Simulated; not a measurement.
Write a Python script for the program, Python API that makes energies of removing a hydrogen of C4H4O, SMILES c1ccoc1. Level of theory (for the species named): r2SCAN, def2-SVP basis, multiplicity 1.

`c4h4o.xyz`
```text
9

C     0.32500    0.93300   -0.08410
C     0.80640   -0.24320   -0.58250
C    -0.05420   -1.23200   -0.13290
O    -0.95620   -0.69150    0.61530
C    -0.84130    0.63590    0.61150
H     0.65870    1.99230   -0.25470
H     1.71750   -0.37720   -1.18870
H     0.00480   -2.29270   -0.22690
H    -1.57220    1.22910    1.22600
```

The script, `run_bde.py`:
```python
# -*- coding: utf-8 -*-
"""X-H bond energies of C4H4O without relaxation."""

from dataclasses import dataclass

import dft


@dataclass(frozen=True)
class RunConfig:
    basis_set: str = "def2-SVP"
    xc: str = "r2scan"


cfg = RunConfig()


def energy_of(molecule, charge=0, unpaired=0):
    calc = molecule.calculation().basis(gaussian=cfg.basis_set).functional(cfg.xc)
    if charge:
        calc = calc.charge(charge)
    if unpaired:
        calc = calc.spin("collinear", total=unpaired)
    return calc.run(threads=1, backend="cpu").report["free_energy_ev"]

def without(molecule, index):
    rest = dft.Crystal.molecule()
    for i, site in enumerate(molecule.cartesian_sites):
        if i != index:
            rest = rest.atom(site.symbol, site.position_ang)
    return rest

c4h4o = dft.Crystal.molecule_from_extxyz("c4h4o.xyz")

whole = energy_of(c4h4o, 0)
hydrogen = energy_of(dft.Crystal.molecule().atom("H", (0, 0, 0)), 0, 1)
print(f"E(molecule) = {whole:.5f} eV, E(H) = {hydrogen:.5f} eV")
for index in [6, 8]:
    radical = energy_of(without(c4h4o, index), 0, 1)
    print(f"H{index}: homolysis {23.060548 * (radical + hydrogen - whole):.1f} kcal/mol")
    anion = energy_of(without(c4h4o, index), -1)
    print(f"H{index}: loss of a proton {23.060548 * (anion - whole):.1f} kcal/mol")
```

```console
$ python run_bde.py
E(molecule) = -6250.76459 eV, E(H) = -13.58417 eV
H6: homolysis 121.4 kcal/mol
H6: loss of a proton 422.4 kcal/mol
H8: homolysis 122.5 kcal/mol
H8: loss of a proton 412.1 kcal/mol
```

Caveats:
- Total energies depend on the basis set; only differences at equal settings carry meaning.
- The geometry is a force-field or estimated start, not a minimum of this method, and the basis set is short of its limit. All parts are taken at fixed geometry, without zero-point energy.
- Anions want diffuse functions, which this basis lacks.
- It ran for 37 s on 1 thread of Arm Neoverse V1, with other jobs on the host, peak memory 0.23 GiB.
